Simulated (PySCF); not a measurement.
# OsCl₆ (-2): ligand-field states, spin distribution, part 2 of 2

PySCF 2.14.0. Atoms count from 0. Earlier steps stand in the parts before.

### 6 Spin distribution: unrestricted DFT, spin states

Job settings and geometry (Å):

```
{"job": {"kind": "spin", "xc": "B3LYP"}, "charge": -2, "metal": "Os", "open_shell": "d4"}
Os     0.000000     0.000000     0.000000
Cl    -0.000000     2.364264     0.000000
Cl     0.000000    -2.364264    -0.000000
Cl    -0.000000    -0.000000     2.364264
Cl     0.000000     0.000000    -2.364264
Cl     2.364264     0.000000    -0.000000
Cl    -2.364264    -0.000000     0.000000
```

Method: unrestricted DFT energies of the spin multiplicities at one geometry, beside CASSCF and NEVPT2 of the metal shell.

The program printed:

```text
multiplicity 5
final grid: 86248 points
cycle   1  E = -20024.9099390640  dE = -5.901e-02  |g| = 2.612e-01  |ddm| = 6.634e-01
cycle   2  E = -20024.8228555288  dE =  8.708e-02  |g| = 4.698e-01  |ddm| = 6.600e-01
cycle   3  E = -20024.9269007331  dE = -1.040e-01  |g| = 1.440e-01  |ddm| = 5.160e-01
cycle   4  E = -20024.9313844474  dE = -4.484e-03  |g| = 1.299e-02  |ddm| = 8.331e-02
cycle   5  E = -20024.9314649953  dE = -8.055e-05  |g| = 4.944e-03  |ddm| = 1.812e-02
cycle   6  E = -20024.9314760633  dE = -1.107e-05  |g| = 1.084e-03  |ddm| = 7.245e-03
cycle   7  E = -20024.9314768316  dE = -7.683e-07  |g| = 2.420e-04  |ddm| = 2.060e-03
converged SCF energy = -20024.9314768316
multiplicity 3
final grid: 86248 points
cycle   1  E = -20024.9980178100  dE = -7.345e-02  |g| = 2.452e-01  |ddm| = 5.827e-01
cycle   2  E = -20025.0016985392  dE = -3.681e-03  |g| = 1.350e-01  |ddm| = 2.380e-01
cycle   3  E = -20025.0037054712  dE = -2.007e-03  |g| = 1.146e-02  |ddm| = 9.230e-02
cycle   4  E = -20025.0037455199  dE = -4.005e-05  |g| = 5.592e-03  |ddm| = 1.234e-02
cycle   5  E = -20025.0037516142  dE = -6.094e-06  |g| = 4.012e-03  |ddm| = 7.668e-03
cycle   6  E = -20025.0037615295  dE = -9.915e-06  |g| = 6.429e-04  |ddm| = 5.274e-03
cycle   7  E = -20025.0037644423  dE = -2.913e-06  |g| = 5.068e-04  |ddm| = 4.634e-03
cycle   8  E = -20025.0037666824  dE = -2.240e-06  |g| = 4.926e-04  |ddm| = 3.584e-03
cycle   9  E = -20025.0037654140  dE =  1.268e-06  |g| = 4.906e-04  |ddm| = 2.028e-03
cycle  10  E = -20025.0037482042  dE =  1.721e-05  |g| = 4.237e-04  |ddm| = 3.013e-02
cycle  11  E = -20025.0037165896  dE =  3.161e-05  |g| = 8.738e-04  |ddm| = 8.613e-02
cycle  12  E = -20025.0037119993  dE =  4.590e-06  |g| = 1.632e-03  |ddm| = 2.231e-02
cycle  13  E = -20025.0037122476  dE = -2.483e-07  |g| = 1.090e-03  |ddm| = 7.096e-03
cycle  14  E = -20025.0037119456  dE =  3.020e-07  |g| = 6.934e-04  |ddm| = 1.420e-02
converged SCF energy = -20025.0037119456
multiplicity 1
final grid: 86248 points
cycle   1  E = -20024.9581207470  dE = -8.363e-02  |g| = 2.439e-01  |ddm| = 6.289e-01
cycle   2  E = -20024.9522215680  dE =  5.899e-03  |g| = 1.730e-01  |ddm| = 3.116e-01
cycle   3  E = -20024.9371959315  dE =  1.503e-02  |g| = 2.756e-01  |ddm| = 3.359e-01
cycle   4  E = -20024.9658511563  dE = -2.866e-02  |g| = 1.158e-02  |ddm| = 1.834e-01
cycle   5  E = -20024.9659859892  dE = -1.348e-04  |g| = 4.698e-03  |ddm| = 2.837e-02
cycle   6  E = -20024.9660867884  dE = -1.008e-04  |g| = 3.359e-03  |ddm| = 3.094e-02
cycle   7  E = -20024.9659034602  dE =  1.833e-04  |g| = 3.082e-03  |ddm| = 6.192e-02
cycle   8  E = -20024.9656289515  dE =  2.745e-04  |g| = 3.551e-03  |ddm| = 1.712e-01
cycle   9  E = -20024.9656217614  dE =  7.190e-06  |g| = 3.217e-03  |ddm| = 2.433e-02
cycle  10  E = -20024.9656251983  dE = -3.437e-06  |g| = 1.472e-03  |ddm| = 2.180e-02
cycle  11  E = -20024.9656247366  dE =  4.616e-07  |g| = 1.667e-03  |ddm| = 6.000e-03
cycle  12  E = -20024.9656258786  dE = -1.142e-06  |g| = 5.949e-04  |ddm| = 6.492e-03
cycle  13  E = -20024.9656260213  dE = -1.427e-07  |g| = 9.300e-05  |ddm| = 2.354e-03
converged SCF energy = -20024.9656260213
```

It took 96 s on 1 thread of Arm Neoverse V2, shared host; peak memory 0.99 GiB.

### 7 Spin distribution: unrestricted DFT, spin states

The job, as its differences from that of step 6:

```diff
@@ -1,2 +1,2 @@
-{"job": {"kind": "spin", "xc": "B3LYP"}, "charge": -2, "metal": "Os", "open_shell": "d4"}
+{"job": {"kind": "spin", "xc": "PBE0"}, "charge": -2, "metal": "Os", "open_shell": "d4"}
 Os     0.000000     0.000000     0.000000
```

With the program's defaults for keys left out, this is: unrestricted DFT energies of the spin multiplicities at one geometry, beside CASSCF and NEVPT2 of the metal shell.

The program printed:

```text
multiplicity 5
final grid: 86248 points
cycle   1  E = -20022.2383322531  dE = -5.429e-02  |g| = 2.568e-01  |ddm| = 5.778e-01
cycle   2  E = -20022.1971122791  dE =  4.122e-02  |g| = 3.333e-01  |ddm| = 5.107e-01
cycle   3  E = -20022.2404225769  dE = -4.331e-02  |g| = 2.066e-01  |ddm| = 4.594e-01
cycle   4  E = -20022.2530662882  dE = -1.264e-02  |g| = 1.074e-02  |ddm| = 1.345e-01
cycle   5  E = -20022.2531286908  dE = -6.240e-05  |g| = 3.333e-03  |ddm| = 1.393e-02
cycle   6  E = -20022.2531346570  dE = -5.966e-06  |g| = 8.943e-04  |ddm| = 5.451e-03
cycle   7  E = -20022.2531354737  dE = -8.167e-07  |g| = 3.577e-04  |ddm| = 2.468e-03
converged SCF energy = -20022.2531354737
multiplicity 3
final grid: 86248 points
cycle   1  E = -20022.3159956354  dE = -6.244e-02  |g| = 2.706e-01  |ddm| = 4.942e-01
cycle   2  E = -20022.3188615559  dE = -2.866e-03  |g| = 1.688e-01  |ddm| = 2.257e-01
cycle   3  E = -20022.3201421682  dE = -1.281e-03  |g| = 6.116e-02  |ddm| = 1.069e-01
cycle   4  E = -20022.3214783515  dE = -1.336e-03  |g| = 1.264e-02  |ddm| = 5.516e-02
cycle   5  E = -20022.3215594977  dE = -8.115e-05  |g| = 1.907e-03  |ddm| = 1.257e-02
cycle   6  E = -20022.3215649357  dE = -5.438e-06  |g| = 5.418e-04  |ddm| = 5.280e-03
cycle   7  E = -20022.3215681505  dE = -3.215e-06  |g| = 4.832e-04  |ddm| = 4.898e-03
cycle   8  E = -20022.3215700628  dE = -1.912e-06  |g| = 4.772e-04  |ddm| = 2.963e-03
cycle   9  E = -20022.3215707511  dE = -6.882e-07  |g| = 4.780e-04  |ddm| = 1.057e-03
converged SCF energy = -20022.3215707511
multiplicity 1
final grid: 86248 points
cycle   1  E = -20022.2730189190  dE = -7.297e-02  |g| = 2.665e-01  |ddm| = 5.399e-01
cycle   2  E = -20022.2740268209  dE = -1.008e-03  |g| = 1.439e-01  |ddm| = 2.671e-01
cycle   3  E = -20022.2702521357  dE =  3.775e-03  |g| = 1.542e-01  |ddm| = 2.128e-01
cycle   4  E = -20022.2797189710  dE = -9.467e-03  |g| = 8.418e-03  |ddm| = 1.082e-01
cycle   5  E = -20022.2797871351  dE = -6.816e-05  |g| = 3.498e-03  |ddm| = 1.842e-02
cycle   6  E = -20022.2798430180  dE = -5.588e-05  |g| = 2.183e-03  |ddm| = 2.169e-02
cycle   7  E = -20022.2798278704  dE =  1.515e-05  |g| = 2.141e-03  |ddm| = 5.999e-03
cycle   8  E = -20022.2796281118  dE =  1.998e-04  |g| = 1.809e-03  |ddm| = 1.028e-01
cycle   9  E = -20022.2795508926  dE =  7.722e-05  |g| = 2.116e-03  |ddm| = 9.623e-02
cycle  10  E = -20022.2795533197  dE = -2.427e-06  |g| = 3.309e-03  |ddm| = 1.783e-02
cycle  11  E = -20022.2795510649  dE =  2.255e-06  |g| = 9.881e-04  |ddm| = 3.938e-02
cycle  12  E = -20022.2795515032  dE = -4.384e-07  |g| = 1.072e-04  |ddm| = 4.419e-03
converged SCF energy = -20022.2795515032
```

Wall time 83 s (1 thread of Arm Neoverse V2, shared host); peak memory 0.99 GiB.

### 8 Ligand-field states: state-averaged CASSCF (basis x2c-TZVPall) in water

The job, as its differences from that of step 7:

```diff
@@ -1,2 +1,2 @@
-{"job": {"kind": "spin", "xc": "PBE0"}, "charge": -2, "metal": "Os", "open_shell": "d4"}
+{"job": {"kind": "lf", "basis": "x2c-TZVPall", "nevpt": true, "solvent": "water"}, "charge": -2, "metal": "Os", "open_shell": "d4"}
 Os     0.000000     0.000000     0.000000
```

Method: state-averaged CASSCF of the metal d shell, SC-NEVPT2 on the averaged canonical orbitals, state-interaction spin-orbit coupling.

The program printed:

```text
basis functions 303, electrons 180, active (4e, 5o)
stage 1: DIIS on the effective Fock matrix, level shift 0.30
cycle   1  E = -20011.8502796670  dE = -2.001e+04  max|g| = 2.192e+00
cycle   2  E = -20015.2737746057  dE = -3.423e+00  max|g| = 1.378e+00
cycle   3  E = -20017.6715731646  dE = -2.398e+00  max|g| = 8.424e-01
cycle   4  E = -20018.2628822356  dE = -5.913e-01  max|g| = 8.787e-02
cycle   5  E = -20018.2769361042  dE = -1.405e-02  max|g| = 5.957e-02
cycle   6  E = -20018.2801785044  dE = -3.242e-03  max|g| = 1.363e-02
cycle   7  E = -20018.2805607919  dE = -3.823e-04  max|g| = 6.576e-03
cycle   8  E = -20018.2806674236  dE = -1.066e-04  max|g| = 4.365e-03
cycle   9  E = -20018.2806998907  dE = -3.247e-05  max|g| = 1.450e-03
cycle  10  E = -20018.2807075127  dE = -7.622e-06  max|g| = 6.738e-04
cycle  11  E = -20018.2807089957  dE = -1.483e-06  max|g| = 4.462e-04
cycle  12  E = -20018.2807094994  dE = -5.037e-07  max|g| = 2.250e-04
cycle  13  E = -20018.2807096432  dE = -1.438e-07  max|g| = 1.354e-04
cycle  14  E = -20018.2807096764  dE = -3.313e-08  max|g| = 1.224e-04
cycle  15  E = -20018.2807096926  dE = -1.618e-08  max|g| = 8.974e-05
cycle  16  E = -20018.2807096995  dE = -6.901e-09  max|g| = 6.567e-05
cycle  17  E = -20018.2807097029  dE = -3.445e-09  max|g| = 4.952e-05
cycle  18  E = -20018.2807097043  dE = -1.415e-09  max|g| = 4.082e-05
cycle  19  E = -20018.2807097052  dE = -8.549e-10  max|g| = 3.369e-05
cycle  20  E = -20018.2807097058  dE = -6.003e-10  max|g| = 2.709e-05
cycle  21  E = -20018.2807097062  dE = -3.783e-10  max|g| = 1.966e-05
cycle  22  E = -20018.2807097064  dE = -2.183e-10  max|g| = 1.853e-05
cycle  23  E = -20018.2807097065  dE = -1.492e-10  max|g| = 1.542e-05
cycle  24  E = -20018.2807097066  dE = -1.164e-10  max|g| = 1.334e-05
cycle  25  E = -20018.2807097067  dE = -7.640e-11  max|g| = 1.117e-05
cycle  26  E = -20018.2807097068  dE = -5.093e-11  max|g| = 9.282e-06
converged average energy = -20018.2807097068

 mult deg   label        CASSCF/cm-1   NEVPT2/cm-1
   3   3   3T1g                0.0           0.0
   1   3   1T2g             7773.1        7369.0
   1   2   1Eg              8787.3        7988.1
   1   1   1A1g            17777.8       16703.5
   5   2   5Eg             11660.3       16766.2
   3   2   3Eg             23116.3       26805.9
   3   3   3T1g            25500.8       29402.1
   3   3   3T2g            26102.2       29878.7
   3   1   3A1g            26964.5       30320.9
   3   1   3A2g            27884.6       31120.4
   3   2   3Eg             28615.0       31353.6
   1   3   1T2g            30716.0       34025.3
   1   1   1A2g            30795.4       34108.8
   1   3   1T1g            32426.2       35382.4
   1   2   1Eg             33525.9       35677.3
   3   3   3T2g            38172.9       39006.7
   1   1   1A1g            39662.0       39198.3
   3   3   3T1g            37975.4       39451.1
   1   3   1T1g            43911.2       43798.7
   1   3   1T2g            45335.4       45024.3
   5   3   5T2g            40484.8       48299.2
   3   3   3T1g            51760.6       57236.4
   3   3   3T2g            52299.3       57864.0
   3   3   3T2g            55818.0       59758.7
   3   2   3Eg             55939.6       61085.7
   3   3   3T1g            57530.0       61162.5
   1   3   1T2g            56984.5       62246.4
   1   2   1Eg             58349.1       63097.8
   1   1   1A1g            59452.1       63863.8
   1   3   1T2g            63131.4       65700.0
   1   1   1A2g            64825.6       67078.6
   1   3   1T1g            65023.8       67116.0
   3   3   3T1g            66928.7       67301.1
   3   1   3A2g            70041.5       71272.6
   1   2   1Eg             72172.5       72448.3
   1   3   1T2g            77899.8       75363.4
   1   2   1Eg             86359.3       81805.7
   1   1   1A1g            91805.6       86889.8
   3   3   3T1g            83894.4       87906.7
   3   3   3T2g            88803.6       91404.4
   1   3   1T1g            87404.7       91701.8
   1   3   1T2g            97066.8       96975.7
   1   1   1A1g           121384.7      120712.3

spin-orbit levels / cm-1
      0.00  x1  3T1g 0.86 1A1g 0.07 5Eg 0.04
   3441.96  x3  3T1g 0.94 5Eg 0.04
   5911.87  x3  3T1g 0.81 1T2g 0.14
   6086.69  x2  3T1g 0.85 1Eg 0.09
  13608.15  x3  1T2g 0.80 3T1g 0.15
  14012.81  x2  1Eg 0.86 3T1g 0.10
  22316.36  x1  5Eg 0.96
  22409.61  x3  5Eg 0.93
  22516.50  x2  5Eg 0.91
  22588.31  x3  5Eg 0.89 3T1g 0.04
  22655.79  x1  5Eg 0.86 1A1g 0.08
  23209.77  x1  1A1g 0.75 3T1g 0.11 3T1g 0.06
  30964.18  x3  3Eg 0.64 3T1g 0.12 3T2g 0.09
  32287.04  x3  3Eg 0.87
  33148.28  x1  3T1g 0.84 1A1g 0.06 5Eg 0.04
  33472.08  x3  3T1g 0.58 3Eg 0.13 3A1g 0.11
  34230.61  x2  3T2g 0.76 3T1g 0.06 3T1g 0.06
  34762.51  x3  3T2g 0.73 3Eg 0.15 3T1g 0.04
  35366.48  x3  3Eg 0.38 3T2g 0.35 1T2g 0.10
  35798.96  x3  3A2g 0.42 3T1g 0.28 3T2g 0.13
  36306.42  x3  3A1g 0.78 3T1g 0.13
  36540.78  x3  3A2g 0.43 3T1g 0.34 1T2g 0.04
  36594.14  x2  3T1g 0.87 3T2g 0.06
  37388.23  x3  3Eg 0.89 3T2g 0.04
  37478.06  x1  3T2g 0.80 1A2g 0.15 3T2g 0.04
  37732.18  x3  3Eg 0.39 3T2g 0.29 3T1g 0.24
```

It took 96 s on 1 thread of Arm Neoverse V2, shared host; peak memory 1.3 GiB.

Warnings kept with the result: strongly covalent, metal-shell active space is small for this complex.

In short:

| quantity | value |
| --- | --- |
| spin-orbit constant ζ | 3105 cm⁻¹ |

Powder susceptibility:

| T (K) | χT (cm³ K/mol) | μ(eff) |
| --- | --- | --- |
| 2 | 0.002 | 0.11 |
| 20 | 0.015 | 0.34 |
| 100 | 0.073 | 0.76 |
| 300 | 0.218 | 1.32 |

### 9 Ligand-field states: state-averaged CASSCF (avg hs) in water

The job, as its differences from that of step 8:

```diff
@@ -1,2 +1,2 @@
-{"job": {"kind": "lf", "basis": "x2c-TZVPall", "nevpt": true, "solvent": "water"}, "charge": -2, "metal": "Os", "open_shell": "d4"}
+{"job": {"kind": "lf", "basis": {"metal": "x2c-TZVPall", "ligand": "x2c-SVPall"}, "nevpt": true, "solvent": "water", "avg": "hs"}, "charge": -2, "metal": "Os", "open_shell": "d4"}
 Os     0.000000     0.000000     0.000000
```

With the program's defaults for keys left out, this is: state-averaged CASSCF of the metal d shell, SC-NEVPT2 on the averaged canonical orbitals, state-interaction spin-orbit coupling.

The program printed:

```text
basis functions 189, electrons 180, active (4e, 5o)
stage 1: DIIS on the effective Fock matrix, level shift 0.30
cycle   1  E = -20012.0456758945  dE = -2.001e+04  max|g| = 2.290e+00
cycle   2  E = -20015.2057555364  dE = -3.160e+00  max|g| = 1.304e+00
cycle   3  E = -20017.0733161909  dE = -1.868e+00  max|g| = 5.985e-01
cycle   4  E = -20017.3175225573  dE = -2.442e-01  max|g| = 6.654e-02
cycle   5  E = -20017.3246122586  dE = -7.090e-03  max|g| = 4.208e-02
cycle   6  E = -20017.3271894799  dE = -2.577e-03  max|g| = 1.690e-02
cycle   7  E = -20017.3273682613  dE = -1.788e-04  max|g| = 1.294e-02
cycle   8  E = -20017.3275584410  dE = -1.902e-04  max|g| = 2.853e-03
cycle   9  E = -20017.3275758127  dE = -1.737e-05  max|g| = 1.498e-03
cycle  10  E = -20017.3275821451  dE = -6.332e-06  max|g| = 1.299e-03
cycle  11  E = -20017.3275846745  dE = -2.529e-06  max|g| = 8.976e-04
...
cycle  33  E = -20017.3275863187  dE = -2.718e-09  max|g| = 1.543e-04
cycle  34  E = -20017.3275862744  dE =  4.435e-08  max|g| = 1.398e-04
cycle  35  E = -20017.3275861169  dE =  1.575e-07  max|g| = 2.414e-04
cycle  36  E = -20017.3275856087  dE =  5.082e-07  max|g| = 5.468e-04
cycle  37  E = -20017.3275840498  dE =  1.559e-06  max|g| = 8.059e-04
cycle  38  E = -20017.3275793133  dE =  4.737e-06  max|g| = 1.503e-03
stage 2: quasi-Newton rotations from the point of smallest gradient
cycle  40  E = -20017.3275863490  dE = -7.461e-08  max|g| = 1.219e-04
cycle  41  E = -20017.3275863773  dE = -2.831e-08  max|g| = 5.991e-05
cycle  42  E = -20017.3275863811  dE = -3.838e-09  max|g| = 1.706e-05
cycle  43  E = -20017.3275863815  dE = -3.638e-10  max|g| = 2.836e-06
converged average energy = -20017.3275863815

 mult deg   label        CASSCF/cm-1   NEVPT2/cm-1
   3   3   3T1g                0.0           0.0
   1   3   1T2g             8329.1        7737.0
   1   2   1Eg              9282.6        8402.9
   5   2   5Eg             11027.3       17472.5
   1   1   1A1g            18745.8       17585.7
   3   2   3Eg             23306.5       28083.5
   3   3   3T1g            25899.1       30675.8
   3   3   3T2g            26561.4       31168.4
   3   1   3A1g            27492.3       31727.2
   3   1   3A2g            28458.3       32574.5
   3   2   3Eg             29271.2       32853.0
   1   3   1T2g            31462.1       35556.0
   1   1   1A2g            31558.6       35728.5
   1   3   1T1g            33347.6       36984.4
   1   2   1Eg             34522.6       37391.5
   3   3   3T2g            39198.9       40978.3
   1   1   1A1g            41306.6       41164.0
   3   3   3T1g            38955.5       41447.7
   1   3   1T1g            45335.5       46088.2
   1   3   1T2g            46886.6       47376.5
   5   3   5T2g            40683.2       50159.4
   3   3   3T1g            52645.5       59752.7
   3   3   3T2g            53313.3       60292.4
   3   3   3T2g            56914.7       62470.6
   3   2   3Eg             57151.9       63607.2
   3   3   3T1g            59074.0       63743.5
   1   3   1T2g            58309.7       64909.1
   1   2   1Eg             59721.0       65842.2
   1   1   1A1g            60915.6       66605.0
   1   3   1T2g            64921.3       68696.6
   1   1   1A2g            66435.8       70192.7
   1   3   1T1g            66838.3       70210.7
   3   3   3T1g            68424.2       70768.0
   3   1   3A2g            72371.1       74300.7
   1   2   1Eg             74309.1       75884.5
   1   3   1T2g            80364.5       79235.5
   1   2   1Eg             89126.5       86077.1
   3   3   3T1g            85950.5       91468.0
   1   1   1A1g            94890.3       91555.6
   3   3   3T2g            91006.5       95265.4
   1   3   1T1g            89658.0       95438.1
   1   3   1T2g            99904.1      101117.3
   1   1   1A1g           124985.0      125312.6

spin-orbit levels / cm-1
      0.00  x1  3T1g 0.86 1A1g 0.07 5Eg 0.04
   3591.77  x2  3T1g 0.94 5Eg 0.04
   3591.78  x1  3T1g 0.94 5Eg 0.04
   6159.68  x3  3T1g 0.82 1T2g 0.14
   6352.99  x2  3T1g 0.86 1Eg 0.09
  14242.94  x1  1T2g 0.80 3T1g 0.15
  14242.96  x2  1T2g 0.80 3T1g 0.15
  14670.76  x1  1Eg 0.86 3T1g 0.09
  14670.77  x1  1Eg 0.86 3T1g 0.09
  23263.76  x1  5Eg 0.96
  23361.52  x1  5Eg 0.93
  23361.57  x2  5Eg 0.93
  23474.37  x2  5Eg 0.91
  23548.17  x2  5Eg 0.89 3T1g 0.04
  23548.22  x1  5Eg 0.89 3T1g 0.04
  23621.07  x1  5Eg 0.87 1A1g 0.05
  24367.45  x1  1A1g 0.78 3T1g 0.11 3T1g 0.06
  32402.56  x3  3Eg 0.63 3T1g 0.13 3T2g 0.09
  33805.67  x2  3Eg 0.87
  33805.69  x1  3Eg 0.87
  34576.14  x1  3T1g 0.84 1A1g 0.06 5Eg 0.04
  34968.16  x2  3T1g 0.59 3Eg 0.13 3A1g 0.10
  34968.18  x1  3T1g 0.59 3Eg 0.13 3A1g 0.10
  35706.15  x1  3T2g 0.76 3T1g 0.07 3T1g 0.06
  35706.17  x1  3T2g 0.76 3T1g 0.07 3T1g 0.06
  36262.62  x3  3T2g 0.73 3Eg 0.15 3T1g 0.03
  36983.48  x2  3T2g 0.39 3Eg 0.35 1T2g 0.10
  36983.49  x1  3T2g 0.39 3Eg 0.35 1T2g 0.10
  37387.67  x3  3A2g 0.35 3T1g 0.33 3T2g 0.12
  37937.57  x3  3A1g 0.79 3T1g 0.12
```

It took 54 s on 1 thread of Arm Neoverse V2, shared host; peak memory 0.87 GiB.

Warnings kept with the result: strongly covalent, metal-shell active space is small for this complex.

In short:

| quantity | value |
| --- | --- |
| spin-orbit constant ζ | 3242 cm⁻¹ |

Powder susceptibility:

| T (K) | χT (cm³ K/mol) | μ(eff) |
| --- | --- | --- |
| 2 | 0.001 | 0.11 |
| 20 | 0.014 | 0.34 |
| 100 | 0.070 | 0.75 |
| 300 | 0.212 | 1.30 |

### 10 The runs side by side

From the NEVPT2 states (cm⁻¹; the spread is that of the fitted one-electron ligand-field levels):

| step | setting | ground state | next state | orbital spread | Racah B | ζ | μ(eff), 300 K |
| --- | --- | --- | --- | --- | --- | --- | --- |
| 3 | as given | 3T1g | 1T2g at 7487 | 29450 | 538 | 3119 | 1.33 |
| 8 | basis x2c-TZVPall | 3T1g | 1T2g at 7369 | 28416 | 516 | 3105 | 1.32 |
| 9 | avg hs | 3T1g | 1T2g at 7737 | 29496 | 559 | 3242 | 1.30 |

### 11 What came out

What follows sums up all 2 parts.

| quantity | value |
| --- | --- |
| rotational constants (main isotopes) | 0.65, 0.65, 0.64 GHz |
| spin-orbit constant ζ (step 3, state-averaged CASSCF in water) | 3119 cm⁻¹ |
| ground multiplicity, μ(eff) at 300 K (step 3, 6 donors at 2.36 Å) | 3, 1.33 μB |
| ground multiplicity, μ(eff) at 300 K (step 8, 6 donors at 2.36 Å) | 3, 1.32 μB |
| ground multiplicity, μ(eff) at 300 K (step 9, 6 donors at 2.36 Å) | 3, 1.30 μB |
| runs | 1 failed, 0 ended on unsound input |

In words: Over 17 steps the energy fell by 0.057 eV; of the close pairs, Os0–Cl5 changed most, 2.315 to 2.377 Å. The next job takes another geometry, as its input shows. No frequency check was run at this level, so the end point may be a saddle. The bonding is strongly covalent, and an active space of the metal's shell alone is small for it, so these values are rough.
